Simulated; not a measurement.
# MgZn2S3: a trial structure relaxed, part 2 of 2

The task: take a trial cell of MgZn2S3 to zero force and stress.

DFT PBE, scalar-relativistic, plane waves, PAW. Earlier steps stand in the parts before.

### Step 4. Full relaxation

The end of the coarse run is made exact in the group found at a tolerance of 0.06 Å and reduced to its primitive cell.

Contents of input.yaml:

```yaml
crystal:
  lattice:
    - [3.6443277458, 0.0, 0.0]
    - [-1.8221638729, 3.1560804076, 0.0]
    - [0.0, 0.0, 8.8985035437]
  atoms:
    - { symbol: Mg, position: [0.0, 0.0, 0.5] }
    - { symbol: Zn, position: [0.6666666667, 0.3333333333, 0.8350637307] }
    - { symbol: Zn, position: [0.3333333333, 0.6666666667, 0.1649362693] }
    - { symbol: S, position: [0.3333333333, 0.6666666667, 0.6723914669] }
    - { symbol: S, position: [0.6666666667, 0.3333333333, 0.3276085331] }
    - { symbol: S, position: [0.0, 0.0, 0.0] }
basis:
  ecutwfc: 420
kpoints:
  mp_grid: { grid: [12, 12, 4] }
hamiltonian:
  xc: pbe
scf:
  occupations: { method: gaussian, width: 0.02 }
output:
  forces: true
  stress: true
  eigenvalues: true
relax:
  adjacent_minimum: "off"
  f_tol: 0.01
  max_steps: 80
  cell: { stress_tol: 0.05 }
```

Run with:

```
$ dft run input.yaml --threads 1 --pin off --max-ram 2560MiB --backend cpu --events-out ev --progress --plain --runs-dir out
```

The log of the run, cut to the lines that bear on the results:

```text
Warning: RAYON_NUM_THREADS=1 ignored (pool sized by the plan → 1); use --threads N
[...]
Pseudopotentials: kind: paw
Pseudopotential: Mg, paw, valence charge 10, recommended cutoff 420 eV (normal), Mg.paw
Pseudopotential: Zn, paw, valence charge 12, recommended cutoff 420 eV (normal), Zn.paw
Pseudopotential: S, paw, valence charge 6, recommended cutoff 420 eV (normal), S.paw
Functional definition: PBE
[...]
Crystal: 6 atoms, lattice volume = 102.349 Å³
Basis set: ecut = 420 eV, 1961 PW (Γ), exchange–correlation on 50×50×120 points (8 copies of the dense FFT grid, shifted against one another)
Bands: 32, of which v1, the nominal top of the filled ones, is band 26 counted from 1 (25 counted from 0)
Symmetry: 12 space group operations
Space group: P-3m1 (ITA 164), of the structure as read, at distance tolerance 4.7e-5 Å
k-points: 69 of 576
[...]
--- Band table (eV; the first three rows and the last of 69) ---
[...]
--- Relaxed structure (3 steps of the walk, 3 accepted, 1 SCFs on fresh bases) ---
  F+E_penalty+E_count = -11272.87739060 eV   max|allowed force component| = 7.898e-4 eV/Å   (the final SCF, on the basis selected at the relaxed cell)
  cell:  # Å, volume = 102.3088 Å³
    - [3.6427476211402454, 0.0, 1.6005127884396986e-33]
    - [-1.8213738105701227, 3.1547119794827845, 5.464313296060606e-32]
    - [0.0, 1.5827551015668405e-31, 8.902747722556102]
  atoms:
    - { symbol: Mg, position: [-2.4533900008150084e-35, 6.210875142862945e-36, 0.49999999999999994] }
    - { symbol: Zn, position: [0.6666666666666666, 0.3333333333333333, 0.8350450358764425] }
    - { symbol: Zn, position: [0.3333333333333333, 0.6666666666666666, 0.1649549641235574] }
    - { symbol: S, position: [0.3333333333333333, 0.6666666666666666, 0.6724036593471358] }
    - { symbol: S, position: [0.6666666666666666, 0.3333333333333333, 0.32759634065286414] }
    - { symbol: S, position: [-3.161217637179419e-35, 9.945345911068017e-36, 2.53835323537139e-22] }
```

Run time: 46 s. Hardware: 1 thread of Intel Xeon at 2.70GHz, shared host; peak memory 0.51 GiB.

Step by step:

```csv
step,energy from step 1 (eV/cell),largest force component (eV/Å),pressure (GPa),volume (Å³)
1,0.0000,0.0025,-0.04,102.35
2,0.0000,0.0017,-0.01,102.31
3,0.0000,0.0008,0.00,102.31
4,0.0000,0.0008,0.00,102.31
```

Step 1 is the start. Step 4 repeats the geometry before it on a plane-wave basis chosen anew for that cell, so its energy need not be comparable with the rows above.

|  | before | after | change |
| --- | --- | --- | --- |
| a (Å) | 3.644 | 3.643 | 0.0 % |
| b (Å) | 3.644 | 3.643 | 0.0 % |
| c (Å) | 8.899 | 8.903 | 0.0 % |
| volume (Å³/atom) | 17.06 | 17.05 | 0.0 % |
| shortest distance (Å) | 2.554 | 2.553 | 0.0 % |
| space group (0.01 Å) | P-3m1 | P-3m1 | same |

Forces and stress were held to the start's 12 operations: a distortion of lower symmetry was not tested.

### Step 5. Changed: spin_polarized true

Edit input.yaml of step 4 so:

```diff
@@ -22,4 +22,4 @@
   forces: true
+  eigenvalues: true
   stress: true
-  eigenvalues: true
 relax:
@@ -29 +29,3 @@
   cell: { stress_tol: 0.05 }
+magnetization:
+  spin_polarized: true
```

Run with:

```
$ dft run input.yaml --threads 1 --pin off --max-ram 2560MiB --backend cpu --events-out ev --progress --plain --runs-dir out
```

The log of the run, cut to the lines that bear on the results:

```text
Warning: RAYON_NUM_THREADS=1 ignored (pool sized by the plan → 1); use --threads N
[...]
[... 5 set-up lines as earlier in the session ...]
[...]
Crystal: 6 atoms, lattice volume = 102.349 Å³
Basis set: ecut = 420 eV, 1961 PW (Γ), exchange–correlation on 50×50×120 points (8 copies of the dense FFT grid, shifted against one another)
Bands: 32, of which v1, the nominal top of the filled ones, is band 26 counted from 1 (25 counted from 0)
[... 2 set-up lines as earlier in the session ...]
k-points: 69 of 576
[...]
  P = ⅓ Tr σ = -0.0041 GPa (-0.041 kbar)
--- Band table (eV; the first three rows and the last of 138) ---
[...]
--- Relaxed structure (3 steps of the walk, 3 accepted, 1 SCFs on fresh bases) ---
  F+E_penalty+E_count = -11272.87739059 eV   max|allowed force component| = 7.864e-4 eV/Å   (the final SCF, on the basis selected at the relaxed cell)
  cell:  # Å, volume = 102.3088 Å³
    - [3.6427478833194495, 0.0, 1.6005127884396986e-33]
    - [-1.8213739416597248, 3.1547122065366358, 4.909879402512348e-32]
    - [0.0, 1.4068934236149694e-31, 8.902749007810044]
  atoms:
    - { symbol: Mg, position: [-3.4998443377835856e-36, -9.958588715206943e-36, 0.5] }
    - { symbol: Zn, position: [0.6666666666666667, 0.33333333333333326, 0.8350449620290907] }
    - { symbol: Zn, position: [0.33333333333333326, 0.6666666666666665, 0.1649550379709093] }
    - { symbol: S, position: [0.33333333333333326, 0.6666666666666665, 0.6724036801334186] }
    - { symbol: S, position: [0.6666666666666667, 0.33333333333333326, 0.32759631986658155] }
    - { symbol: S, position: [-3.3315041431346604e-35, -6.144661122151217e-36, 0.0] }
```

Run time: 55 s. Hardware: 1 thread of Intel Xeon at 2.70GHz, shared host; peak memory 0.64 GiB.

| run | ending | energy change | pressure (GPa) | gap (eV) | force (eV/Å) | cycles | time |
| --- | --- | --- | --- | --- | --- | --- | --- |
| step 4 | converged | 0 | 0.0 | 0.62 | 0.00 | - | 46 s |
| variant | converged | 0.0 meV/atom | 0.0 | 0.62 | 0.00 | - | 55 s |


### Step 6. Results

The summary covers parts 1 to 2. Changes of volume or cell count from the first structure of part 1.

| quantity | value |
| --- | --- |
| symmetry at the end (tolerance 0.02 Å) | space group P-3m1 (No. 164) |
| conventional cell | a = 3.643 Å, b = 3.643 Å, c = 8.903 Å, α = 90.00°, β = 90.00°, γ = 120.00° |
| volume | 17.05 Å³/atom |
| energy over the elements | -0.81 eV/atom |
| gap on the mesh | 0.62 eV |

**Reading.** The space group P-3m1 (No. 164) is kept, and the volume per atom shrinks by 12.7 % from the first guess. A negative formation energy is needed for stability but isn't enough; other structures and compounds were not set against it here. No finished test with a distortion of lower symmetry is shown, so the end may be a saddle point.
